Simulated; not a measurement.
# Sr4NbO: what a guessed cell relaxes into, part 2 of 3

Where does this trial cell of Sr4NbO go when cell and atoms are let free?

DFT PBE, scalar-relativistic, plane waves, PAW.

**4. Relaxation on the finer mesh**

The end of the coarse run is made exact in the group found at a tolerance of 0.06 Å and reduced to its primitive cell.

input.yaml reads:

```yaml
crystal:
  lattice:
    - [0.0, 4.881330588, 4.881330588]
    - [4.881330588, 0.0, 4.881330588]
    - [4.881330588, 4.881330588, 0.0]
  atoms:
    - { symbol: Sr, position: [0.3746122872, 0.3746122872, 0.8761631385] }
    - { symbol: Sr, position: [0.3746122872, 0.8761631385, 0.3746122872] }
    - { symbol: Sr, position: [0.8761631385, 0.3746122872, 0.3746122872] }
    - { symbol: Sr, position: [0.3746122872, 0.3746122872, 0.3746122872] }
    - { symbol: Nb, position: [0.0, 0.0, 0.0], spin: 3.62 }
    - { symbol: O, position: [0.75, 0.75, 0.75], spin: -0.28 }
basis:
  ecutwfc: 420
kpoints:
  mp_grid: { grid: [8, 8, 8] }
hamiltonian:
  xc: pbe
scf:
  occupations: { method: gaussian, width: 0.1 }
output:
  forces: true
  stress: true
  eigenvalues: true
  populations: true
  write_density: true
  write_potential: true
  elf: true
  volumetric_format: npy
magnetization:
  spin_polarized: true
relax:
  adjacent_minimum: "off"
  f_tol: 0.01
  max_steps: 80
  cell: { stress_tol: 0.05 }
```

Command:

```
> dft run input.yaml --threads 1 --pin off --max-ram 2560MiB --backend cpu --events-out ev --progress --plain --runs-dir out
```

Output:

```text
Warning: RAYON_NUM_THREADS=1 ignored (pool sized by the plan → 1); use --threads N
Engine: dft, x86_64-unknown-linux-gnu
Pseudopotentials: kind: paw
Pseudopotential: Sr, paw, valence charge 10, recommended cutoff 420 eV (normal), Sr.paw
Pseudopotential: Nb, paw, valence charge 13, recommended cutoff 420 eV (normal), Nb.paw
Pseudopotential: O, paw, valence charge 6, recommended cutoff 420 eV (normal), O.paw
Functional definition: PBE
  parameter kappa = 0.804
  parameter beta = 0.06672455060314922
  exchange = pbe_x(kappa = kappa, mu = beta*pi^2/3)
  correlation = pbe_c(beta = beta)
Crystal: 6 atoms, lattice volume = 232.619 Å³
Basis set: ecut = 420 eV, 4573 PW (Γ), exchange–correlation on 96×96×96 points (8 copies of the dense FFT grid, shifted against one another)
Bands: 38, of which v1, the nominal top of the filled ones, is band 30 counted from 1 (29 counted from 0)
Symmetry: 24 space group operations
Space group: F-43m (ITA 216), of the structure as read, at distance tolerance 6.2e-5 Å
Magnetic group: BNS 216.74 (UNI 1576), of the structure as read, at distance tolerance 6.2e-5 Å
k-points: 29 of 512 (time reversal used)
Non-local potential: Sr, projectors of the file, l = 0: 3, l = 1: 2, l = 2: 2
Non-local potential: Nb, projectors of the file, l = 0: 3, l = 1: 2, l = 2: 2, l = 3: 1
Non-local potential: O, projectors of the file, l = 0: 2, l = 1: 2, l = 2: 1
PAW form: soft (Blöchl's): semilocal exchange-correlation on the pseudo side does not see the compensation charge
PAW one-centre angular grid: Sr, 110 points (default); XC on 64 Gauss nodes
PAW one-centre angular grid: Nb, 590 points (default); XC on 64 Gauss nodes
PAW one-centre angular grid: O, 110 points (default); XC on 64 Gauss nodes
Starting moments: Σ|m| = 3.9 μB on 2 of 6 sites
Initial wavefunctions: pseudopotential atomic-orbital guess
Functional: x = pbe(κ = 0.804, μ = 0.2195149727645171), c = pbe(β = 0.06672455060314922)
SCF iter   1: F=—  HF=-19268.248882 eV  |F-HF|=—  |Δ(HF+E_count)|=         —  Δρ=1.08e-1 (↑9.95e-2 ↓1.08e-1)  dr2=2.19e2  dr2_m=2.93e-1  M=3.987 μB ∫|m|=4.111 μB  β_m=0.30  ethr=3.10e-3  ⟨swp⟩=14.0  Hψ=14758  notcnv=0
Mixer restart at iter 1: flushing history
preconditioner: auto → Kerker (q_TF=auto, 2.171 Å⁻¹)  [metal: Δε(μ)=0.007 eV  Ē_g=2.814 eV  σ=0.100 eV  W_gap=0.04  n_scr=50 (ndim 8)  ℏωp=10.6 eV  f_vac=0.000  D(μ)=14.44/eV (n_scr^D=168)]
spin=Collinear: Kerker preconditioning applied to the charge; magnetization (m = ρ↑ − ρ↓) channel mixes plain (no charge-response kernel on spin).
SCF iter   2: F=—  HF=-19285.782360 eV  |F-HF|=—  |Δ(HF+E_count)|=    1.75e1  Δρ=2.66e-2 (↑2.66e-2 ↓1.61e-2)  dr2=1.65e1  dr2_m=2.52e-1  M=3.195 μB ∫|m|=4.692 μB  β_m=0.33  ethr=3.10e-3  ⟨swp⟩=11.1  Hψ=11754  notcnv=0  defer=83
SCF iter   3: F=—  HF=-19284.254590 eV  |F-HF|=—  |Δ(HF+E_count)|=    1.53e0  Δρ=1.83e-2 (↑1.27e-2 ↓1.83e-2)  dr2=5.09e0  dr2_m=1.44e-1  M=3.271 μB ∫|m|=4.950 μB  β_m=0.62  ethr=3.10e-3  ⟨swp⟩=6.4  Hψ=4757  notcnv=0  defer=94
SCF iter   4: F=—  HF=-19286.328379 eV  |F-HF|=—  |Δ(HF+E_count)|=    2.07e0  Δρ=1.40e-2 (↑1.40e-2 ↓6.27e-3)  dr2=1.50e0  dr2_m=4.38e-2  M=4.072 μB ∫|m|=5.229 μB  β_m=0.74  ethr=3.10e-3  ⟨swp⟩=6.5  Hψ=5365  notcnv=0  defer=98
SCF iter   5: F=—  HF=-19287.060337 eV  |F-HF|=—  |Δ(HF+E_count)|=   7.32e-1  Δρ=8.71e-3 (↑8.71e-3 ↓3.54e-3)  dr2=7.33e-1  dr2_m=2.14e-2  M=4.337 μB ∫|m|=5.181 μB  β_m=0.87  ethr=2.54e-3  ⟨swp⟩=3.2  Hψ=3504  notcnv=0  defer=84
SCF iter   6: F=—  HF=-19287.229174 eV  |F-HF|=—  |Δ(HF+E_count)|=   1.69e-1  Δρ=1.77e-3 (↑1.77e-3 ↓1.35e-3)  dr2=9.28e-2  dr2_m=5.30e-4  M=4.465 μB ∫|m|=5.097 μB  β_m=0.93  ethr=1.24e-3  ⟨swp⟩=4.9  Hψ=4138  notcnv=0  defer=100
SCF iter   7: F=—  HF=-19287.212550 eV  |F-HF|=—  |Δ(HF+E_count)|=         —  Δρ=1.76e-3 (↑1.76e-3 ↓1.33e-3)  dr2=3.76e-2  dr2_m=1.98e-4  M=4.407 μB ∫|m|=5.088 μB  β_m=0.93  ethr=1.57e-4  ⟨swp⟩=2.5  Hψ=3079  notcnv=0  defer=74
Mixer restart at iter 7: flushing history
SCF iter   8: F=—  HF=-19287.210575 eV  |F-HF|=—  |Δ(HF+E_count)|=   1.98e-3  Δρ=2.02e-3 (↑1.45e-3 ↓2.02e-3)  dr2=1.97e-2  dr2_m=3.00e-4  M=4.412 μB ∫|m|=5.069 μB  β_m=0.76  ethr=6.37e-5  ⟨swp⟩=4.3  Hψ=4142  notcnv=0  defer=79
SCF iter   9: F=—  HF=-19287.221723 eV  |F-HF|=—  |Δ(HF+E_count)|=   1.11e-2  Δρ=2.84e-4 (↑2.77e-4 ↓2.84e-4)  dr2=2.38e-3  dr2_m=4.65e-6  M=4.398 μB ∫|m|=5.081 μB  β_m=0.88  ethr=3.33e-5  ⟨swp⟩=2.7  Hψ=3268  notcnv=0  defer=72
SCF iter  10: F=—  HF=-19287.221934 eV  |F-HF|=—  |Δ(HF+E_count)|=   2.12e-4  Δρ=3.53e-4 (↑3.53e-4 ↓9.72e-5)  dr2=3.91e-4  dr2_m=6.95e-5  M=4.382 μB ∫|m|=5.092 μB  β_m=0.94  ethr=4.04e-6  ⟨swp⟩=2.0  Hψ=2769  notcnv=0  defer=72
SCF iter  11: F=—  HF=-19287.222181 eV  |F-HF|=—  |Δ(HF+E_count)|=   2.47e-4  Δρ=1.48e-4 (↑7.07e-5 ↓1.48e-4)  dr2=7.11e-5  dr2_m=1.69e-5  M=4.377 μB ∫|m|=5.102 μB  β_m=0.97  ethr=6.62e-7  ⟨swp⟩=3.2  Hψ=3104  notcnv=0  defer=72
SCF iter  12: F=—  HF=-19287.222226 eV  |F-HF|=—  |Δ(HF+E_count)|=   4.54e-5  Δρ=8.02e-5 (↑1.96e-5 ↓8.02e-5)  dr2=3.03e-5  dr2_m=2.71e-6  M=4.376 μB ∫|m|=5.107 μB  β_m=0.98  ethr=1.21e-7  ⟨swp⟩=2.1  Hψ=3112  notcnv=0  defer=72
SCF iter  13: F=—  HF=-19287.222236 eV  |F-HF|=—  |Δ(HF+E_count)|=   9.31e-6  Δρ=3.35e-5 (↑1.88e-5 ↓3.35e-5)  dr2=1.03e-6  dr2_m=1.41e-6  M=4.375 μB ∫|m|=5.111 μB  β_m=0.99  ethr=5.14e-8  ⟨swp⟩=2.5  Hψ=2893  notcnv=0  defer=72
SCF iter  14: F=—  HF=-19287.222236 eV  |F-HF|=—  |Δ(HF+E_count)|=   3.56e-7  Δρ=1.64e-5 (↑1.64e-5 ↓8.37e-6)  dr2=2.42e-6  dr2_m=5.41e-8  M=4.375 μB ∫|m|=5.115 μB  β_m=1.00  ethr=1.74e-9  ⟨swp⟩=4.7  Hψ=4985  notcnv=0  defer=72
SCF iter  15: F=—  HF=-19287.222237 eV  |F-HF|=—  |Δ(HF+E_count)|=   8.21e-7  Δρ=7.09e-6 (↑7.09e-6 ↓1.47e-6)  dr2=2.10e-7  dr2_m=2.77e-8  M=4.376 μB ∫|m|=5.115 μB  β_m=1.00  ethr=1.74e-9  ⟨swp⟩=2.9  Hψ=2972  notcnv=0  defer=72
SCF iter  16: F=—  HF=-19287.222237 eV  |F-HF|=—  |Δ(HF+E_count)|=   9.19e-8  Δρ=9.28e-7 (↑4.91e-7 ↓9.28e-7)  dr2=6.94e-9  dr2_m=2.68e-10  M=4.376 μB ∫|m|=5.116 μB  β_m=1.00  ethr=3.56e-10  ⟨swp⟩=2.9  Hψ=2943  notcnv=0  defer=72
iter 17 did not close the SCF: its close was put off until two iterations running show no level that it waits for move by more than its bar (scf_convergence_deferred on its scf_iter line)
SCF iter  17: F=-19287.222237 eV  HF=-19287.222237 eV  |F-HF|=6.24e-9  |Δ(HF+E_count)|=   3.82e-9  Δρ=7.95e-7 (↑7.95e-7 ↓4.62e-7)  dr2=7.55e-9  dr2_m=1.36e-10  M=4.376 μB ∫|m|=5.116 μB  β_m=1.00  ethr=1.18e-11  ⟨swp⟩=21.5  Hψ=21236  notcnv=0
iter 18 did not close the SCF: its close was put off until two iterations running show no level that it waits for move by more than its bar (scf_convergence_deferred on its scf_iter line)
SCF iter  18: F=-19287.222237 eV  HF=-19287.222237 eV  |F-HF|=1.31e-9  |Δ(HF+E_count)|=  2.58e-10  Δρ=4.67e-7 (↑4.67e-7 ↓1.21e-7)  dr2=1.47e-9  dr2_m=6.80e-11  M=4.376 μB ∫|m|=5.116 μB  β_m=1.00  ethr=1.18e-11  ⟨swp⟩=6.1  Hψ=12078  notcnv=0
iter 19 did not close the SCF: its close was put off until two iterations running show no level that it waits for move by more than its bar (scf_convergence_deferred on its scf_iter line)
SCF iter  19: F=-19287.222237 eV  HF=-19287.222237 eV  |F-HF|=2.18e-11  |Δ(HF+E_count)|=  2.55e-11  Δρ=6.86e-8 (↑6.86e-8 ↓3.30e-8)  dr2=3.90e-11  dr2_m=1.19e-12  M=4.376 μB ∫|m|=5.116 μB  β_m=1.00  ethr=2.49e-12  ⟨swp⟩=6.0  Hψ=10440  notcnv=0
SCF iter  20: F=-19287.222237 eV  HF=-19287.222237 eV  |F-HF|=3.60e-10  |Δ(HF+E_count)|=  3.27e-11  Δρ=1.89e-7 (↑1.89e-7 ↓1.02e-7)  dr2=3.79e-10  dr2_m=4.41e-12  M=4.376 μB ∫|m|=5.116 μB  ethr=1.00e-12  ⟨swp⟩=5.4  Hψ=9319  notcnv=0
SCF 1 converged in 20 iterations: F = -19287.222237 eV  dr2 = 3.79e-10
relax step   1: F+E_penalty+E_count = -19287.22223708 eV  Δ(F+E_penalty+E_count) = +0.000e0 eV  max|allowed force component| = 1.968e-3 eV/Å  Δτ_max = 0.0000 Å  P = +0.202 GPa  Ω = 232.619 Å³  (20 SCF iters, dr2 threshold 1.00e-7 eV, accepted)
[... 19 lines left out ...]
relax step   2: F+E_penalty+E_count = -19287.22325194 eV  Δ(F+E_penalty+E_count) = -1.015e-3 eV  max|allowed force component| = 2.923e-3 eV/Å  Δτ_max = 0.0007 Å  P = +0.109 GPa  Ω = 234.260 Å³  energy of the carried Pulay correction = -5.709e-4 eV  (10 SCF iters, dr2 threshold 1.02e-7 eV, accepted)
[... 16 lines left out ...]
relax step   3: F+E_penalty+E_count = -19287.22253444 eV  Δ(F+E_penalty+E_count) = +7.175e-4 eV  max|allowed force component| = 3.937e-2 eV/Å  Δτ_max = 0.0046 Å  P = -0.016 GPa  Ω = 236.473 Å³  energy of the carried Pulay correction = -1.334e-3 eV  (10 SCF iters, dr2 threshold 2.97e-8 eV, accepted)
[... 14 lines left out ...]
relax step   4: F+E_penalty+E_count = -19287.22305656 eV  Δ(F+E_penalty+E_count) = -5.221e-4 eV  max|allowed force component| = 8.285e-3 eV/Å  Δτ_max = 0.0055 Å  P = -0.020 GPa  Ω = 236.624 Å³  energy of the carried Pulay correction = -1.386e-3 eV  (7 SCF iters, dr2 threshold 9.69e-8 eV, accepted)
[... 16 lines left out ...]
relax step   5: F+E_penalty+E_count = -19287.22459079 eV  Δ(F+E_penalty+E_count) = -1.534e-3 eV  max|allowed force component| = 8.284e-3 eV/Å  Δτ_max = 0.0000 Å  P = -0.009 GPa  Ω = 236.624 Å³  stress off target by 8.88e-3 GPa  SCF on the basis re-selected at this cell (its energy is not comparable with the rows above)  (10 SCF iters)
basis re-selected at this cell: Δ(F+E_penalty+E_count) = -1.534e-3 eV, ΔP = +0.011 GPa vs the last step (what re-selecting the basis moved, of the pressure what is left beyond the Pulay correction that the steps carried, after the strain that the cell walked since its last selection, with what the two solves' SCF thresholds leave and, on support functions, any second-order correction that the steps lacked; it is no measure of the basis error at this ecutwfc). This SCF's stress stands 8.88e-3 GPa from its target on what of the cell is left free (relax.cell.stress_tol is 5.00e-2 GPa) and its largest allowed force component is 8.28e-3 eV/Å (relax.f_tol is 1.00e-2 eV/Å): within both
SCF converged after 10 iterations
Magnetization: 4.3683 μB (31.6842 up, 27.3158 down)
Absolute magnetization: 5.1579 μB (∫|ρ↑−ρ↓|, with the PAW one-centre terms)
Spin contamination: 0.3916 ħ² per cell (⟨S²⟩ above its minimum at these occupations)
Per-site moments (μB) at R_I (Å): [(0.04964028383405759, 1.4264200998368102), (0.04964028383405767, 1.4264200998368102), (0.04964028383405789, 1.4264200998368102), (0.049640283834057775, 1.4264200998368102), (3.3227333596040762, 1.678492215090077), (-0.25127166133307105, 1.679664834629544)]
Free energy (F): -19287.224591 eV
Harris-Foulkes:  -19287.224591 eV  (|F-HF|=3.64e-12)
Internal energy: -19287.195109 eV  (E = F + TS)
E sigma→0 (E₀):  -19287.209850 eV
Entropy (-TS):   -0.029482 eV (-4.914 meV/atom)
Fermi energy:    5.829253 eV
--- Per-component energies (eV) ---
  E_band       = -733.779865
  E_kinetic    = 1531.750960
  E_local      = -4583.183340  (includes V_loc(G=0)·N_el)
  E_nonlocal   = 983.226410
  E_hartree    = 1290.262591
  E_xc         = -932.250214
  E_vxc        = -941.462944  (∫ρ·V_xc dr)
  E_paw        = -14009.673743  (= ΣΔE_a)
  E_vpaw       = -304.638415  (= ΣTr[D̂ρ^β])
  E_aug_tail   = 0.002237  (compensation charges beyond the density's cutoff)
  E_ewald      = -3567.330010
  E_smearing   = -0.029482  (= −TS)
  E_closure    = 0.000000  (closes the sum)
  Σ components = -19287.224591   (vs F -19287.224591, Δ=0.00e0)
--- Forces (eV/Å), atoms counted from 1 ---
  atom   1  Sr    -0.00828429    -0.00828429     0.00828429
  atom   2  Sr    -0.00828429     0.00828429    -0.00828429
  atom   3  Sr     0.00828429    -0.00828429    -0.00828429
  atom   4  Sr     0.00828429     0.00828429     0.00828429
  atom   5  Nb     0.00000000    -0.00000000    -0.00000000
  atom   6  O     -0.00000000     0.00000000    -0.00000000
  max |Σ_I F_I| component: 8.27e-17 eV/Å
--- Stress (GPa, compression-positive) ---
       -0.008879       0.000000       0.000000
        0.000000      -0.008879      -0.000000
        0.000000      -0.000000      -0.008879
  P = ⅓ Tr σ = -0.0089 GPa (-0.089 kbar)
--- Band table (eV; the first three rows and the last of 58) ---
  k-point 0 ↑: bands = ["-49.9037", "-30.6196", "-30.4940", "-30.4940", "-30.4940", "-26.0573", "-26.0573", "-26.0573", "-13.3435", "-12.8531", "-12.8531", "-12.8531", "-12.7041", "-12.7041", "-12.3314", "-12.3314", "-12.3314", "-12.1987", "-12.1987", "-12.1987", "-9.2484", "2.2026", "4.2638", "4.5987", "4.5987", "4.5987", "5.0212", "5.0212", "5.0212", "5.0997", "5.0997", "6.1231", "6.1231", "6.1231", "6.3855", "6.3855", "6.3855", "7.3762"]
[... 3 lines left out ...]
--- Relaxed structure (4 steps of the walk, 4 accepted, 1 SCFs on fresh bases) ---
  F+E_penalty+E_count = -19287.22459079 eV   max|allowed force component| = 8.284e-3 eV/Å   (the final SCF, on the basis selected at the relaxed cell)
  cell:  # Å, volume = 236.6244 Å³
    - [-1.3247967285528534e-33, 4.909190167452016, 4.909190167452016]
    - [4.909190167452016, -2.4203017156254055e-33, 4.909190167452016]
    - [4.909190167452016, 4.909190167452016, -3.515806702697957e-33]
  atoms:
    - { symbol: Sr, position: [0.3745198681497084, 0.3745198681497084, 0.8764403955508746] }
    - { symbol: Sr, position: [0.3745198681497084, 0.8764403955508746, 0.3745198681497084] }
    - { symbol: Sr, position: [0.8764403955508746, 0.3745198681497084, 0.3745198681497084] }
    - { symbol: Sr, position: [0.3745198681497084, 0.3745198681497084, 0.3745198681497084] }
    - { symbol: Nb, position: [1.1584257973408842e-17, 1.1550941171167954e-17, 1.1563897705372741e-17] }
    - { symbol: O, position: [0.75, 0.75, 0.75] }
--- Löwdin populations: 6 sites ---
  site symbol       q [e]    m [muB]
     0     Sr      8.9648     0.0310
     1     Sr      8.9648     0.0310
     2     Sr      8.9648     0.0310
     3     Sr      8.9648     0.0310
     4     Nb     13.7457     3.9458
     5      O      6.9330    -0.2866
  spilling = 0.041727 (of n_electrons = 59.000000)
```

Wall time 2.1 min (1 thread of AMD EPYC 9R45 (Zen 5), shared host); peak memory 0.77 GiB.

Step by step:

| step | energy from step 1 (eV/cell) | largest force component (eV/Å) | pressure (GPa) | volume (Å³) |
| --- | --- | --- | --- | --- |
| 1 | 0.0000 | 0.0020 | 0.20 | 232.62 |
| 2 | -0.0010 | 0.0029 | 0.11 | 234.26 |
| 3 | -0.0003 | 0.0394 | -0.02 | 236.47 |
| 4 | -0.0008 | 0.0083 | -0.02 | 236.62 |
| 5 | -0.0024 | 0.0083 | -0.01 | 236.62 |

Step 1 is the start. Step 5 repeats the geometry before it on a plane-wave basis chosen anew for that cell, so its energy need not be comparable with the rows above.

Lengths and angles in the start's conventional setting:

|  | before | after | change |
| --- | --- | --- | --- |
| a (Å) | 9.763 | 9.818 | +0.6 % |
| b (Å) | 9.763 | 9.818 | +0.6 % |
| c (Å) | 9.763 | 9.818 | +0.6 % |
| volume (Å³/atom) | 38.77 | 39.44 | +1.7 % |
| shortest distance (Å) | 3.441 | 3.458 | +0.5 % |
| space group (0.01 Å) | F-43m | F-43m | same |

The run keeps the 24 symmetry operations of the start, so it could not have lowered the symmetry.

Site by site:

```
atom  moment in the atom's sphere (μB)  Löwdin electrons
 Sr1                              0.05              8.96
 Sr2                              0.05              8.96
 Sr3                              0.05              8.96
 Sr4                              0.05              8.96
 Nb5                              3.32             13.75
  O6                             -0.25              6.93
```

The Löwdin counts miss 2.46 of the 59 electrons, which the atomic orbitals do not span, so they are no charges.

The maps below are laid out on this run's own conventional cell (a, b, c = 9.818, 9.818, 9.818 Å).

Density in a lattice plane of the grid's cell (edges 9.82 and 9.82 Å, at 0.125 of the third edge), which holds Sr.

Ten even steps from '0' (0.03 e/Å³) to '9' (2.62 e/Å³):
```
000000014641000000000000
000000049893000000000000
000000049893000000000000
000000014641000000000000
000000000000000000000000
014641000000000000000000
039894000000000000000000
039894000000000000000000
014641000000000000000000
000000000000000000000000
000000000000000000014641
000000000000000000049893
000000000000000000049893
000000000000000000014641
000000000000000000000000
000000000000014641000000
000000000000039894000000
000000000000039894000000
000000000000014641000000
000000000000000000000000
```
Columns run along the first of these edges and rows up along the second, over one cell in 24 and 20 even steps from the bottom left corner. Atoms in the plane (fractional): Sr at (0.13, 0.63), Sr at (0.63, 0.13), Sr at (0.37, 0.87), Sr at (0.87, 0.37).

ELF in the same plane.

Ten even steps from ' ' (0.05) to '@' (0.85):
```
::--==****::  ++@@@@@@==  ....        ..::......
::==##%%##::::@@%%::%%@@::  ....            ....
==**%%%%##::::@@##::%%@@::      ........    ..::
----::::--::  ++@@@@@@**        ..----::..  ..::
    ..::..      ..::..          ::--==--::      
  **@@@@@@++  ::--::::----::..  ..::----..      
::@@%%::##@@::::##%%%%**==::..    ........      
::@@%%::%%@@::::##%%##==::....            ....  
  ==@@@@@@++  ::****==--::......::..        ....
..  ..::..    ::==--::::--::::--==::    ..::..  
  ....        ..::......::--==****::  ++@@@@@@==
::  ....            ....::==##%%##::::@@%%::%%@@
::      ........    ..::==**%%%%##::::@@##::%%@@
        ..----::..  ..::----::::--::  ++@@@@@@**
        ::--==--::          ..::..      ..::..  
--::..  ..::----..        **@@@@@@++  ::--::::--
==::..    ........      ::@@%%::##@@::::##%%%%**
::....            ....  ::@@%%::%%@@::::##%%##==
::......::..        ....  ==@@@@@@++  ::****==--
--::::--==::    ..::..  ..  ..::..    ::==--::::
```
Columns run along the first of these edges and rows up along the second, over one cell in 24 and 20 even steps from the bottom left corner. Atoms in the plane (fractional): Sr at (0.13, 0.63), Sr at (0.63, 0.13), Sr at (0.37, 0.87), Sr at (0.87, 0.37).

Both are smooth fields of the valence electrons: close to the nuclei they are not physical.

Spin density (up less down) in a lattice plane of the grid's cell (edges 9.82 and 9.82 Å, at 0.125 of the third edge), which holds Sr.

Ten even steps from ' ' (-0.01 e/Å³) to '@' (0.15 e/Å³):
```
##**==--::..........                  ....::--++
====--::....                            ......::
::::::....          ....                  ......
........              ..                    ....
......              ........                  ..
  ..              ............                  
  ....          ....::::::......                
              ....::--====::......              
      ..........::--==**##++--::....            
            ....::--==##@@##==--::....          
              ....::--++##**==--::..........    
                ......::====--::....            
                  ......::::::....          ....
                    ............              ..
....                  ........              ....
......                    ..              ......
::......                  ....          ....::::
==::......                            ....::--==
##++--::....                  ..........::--==**
@@##==--::....                      ....::--==##
```
Columns run along the first of these edges and rows up along the second, over one cell in 24 and 20 even steps from the bottom left corner. Atoms in the plane (fractional): Sr at (0.13, 0.63), Sr at (0.63, 0.13), Sr at (0.37, 0.87), Sr at (0.87, 0.37).

Maxima of ELF outside the ion cores: 0.83 in the shell around O, 0.6 Å from O; 0.82 between the atoms, 2.1 Å from Sr.

[end of part 2 of 3]
